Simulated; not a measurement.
# Li3PS4: the cost of one run

Method: DFT PBEsol, scalar-relativistic, plane waves, PAW.

## 1. Starting point

It takes space group Immm (No. 71, orthorhombic). Conventional cell: a = 4.022 Å, b = 5.232 Å, c = 14.442 Å, α = 90.00°, β = 90.00°, γ = 90.00°. Li (site symmetry mmm) has 8 S at 2.84 Å as nearest neighbours. Li (site symmetry mm2) has 6 S at 2.82 Å as nearest neighbours. P (site symmetry mmm) is surrounded by 4 S at 2.52 Å. S (site symmetry m) has 1 S at 1.73 Å as nearest neighbours.

As a file:

```xyz
8
Lattice="-2.0112 2.6159 7.2211 2.0112 -2.6159 7.2211 2.0112 2.6159 -7.2211" Properties=species:S:1:pos:R:3 pbc="T T T"
Li    0.0000    2.6159    0.0000
Li    0.0000    0.0000   11.7142
Li    0.0000    0.0000    2.7280
P     2.0112    0.0000    0.0000
S     2.0112    1.7505    1.8082
S     0.0000    0.8653    9.0292
S     0.0000    0.8653    5.4129
S     2.0112    1.7505   -1.8082
```

This is candidate A: Sc3FeC4 type (Immm, No. 71).

(A quick probe on a coarse mesh, which set the mesh and smearing, is not shown.)

## 3. Coarse relaxation (candidate A)

The input, input.yaml:

```yaml
crystal:
  lattice:
    - [-2.0111841846, 2.6158707175, 7.2210759532]
    - [2.0111841846, -2.6158707175, 7.2210759532]
    - [2.0111841846, 2.6158707175, -7.2210759532]
  atoms:
    - { symbol: Li, position: [0.5, 0.0, 0.5] }
    - { symbol: Li, position: [0.81111, 0.81111, 0.0] }
    - { symbol: Li, position: [0.18889, 0.18889, 0.0] }
    - { symbol: P, position: [0.0, 0.5, 0.5] }
    - { symbol: S, position: [0.4598, 0.6252, 0.8346] }
    - { symbol: S, position: [0.7906, 0.6252, 0.1654] }
    - { symbol: S, position: [0.5402, 0.3748, 0.1654] }
    - { symbol: S, position: [0.2094, 0.3748, 0.8346] }
basis:
  ecutwfc: 420
kpoints:
  mp_grid: { grid: [6, 6, 6] }
hamiltonian:
  xc: pbesol
scf:
  occupations: { method: gaussian, width: 0.1 }
  lower_state_search: "off"
output:
  forces: true
  stress: true
  eigenvalues: true
relax:
  adjacent_minimum: "off"
  f_tol: 0.04
  max_steps: 70
  cell: { stress_tol: 0.4 }
```

Launch:

```
> dft run input.yaml --threads 1 --pin off --max-ram 2560MiB --backend cpu --events-out ev --progress --plain --runs-dir out
```

What time and memory should one allow on 1 thread of Intel Xeon 6975P-C (Granite Rapids), shared host?

About 55 s, with a peak of 0.54 GiB.
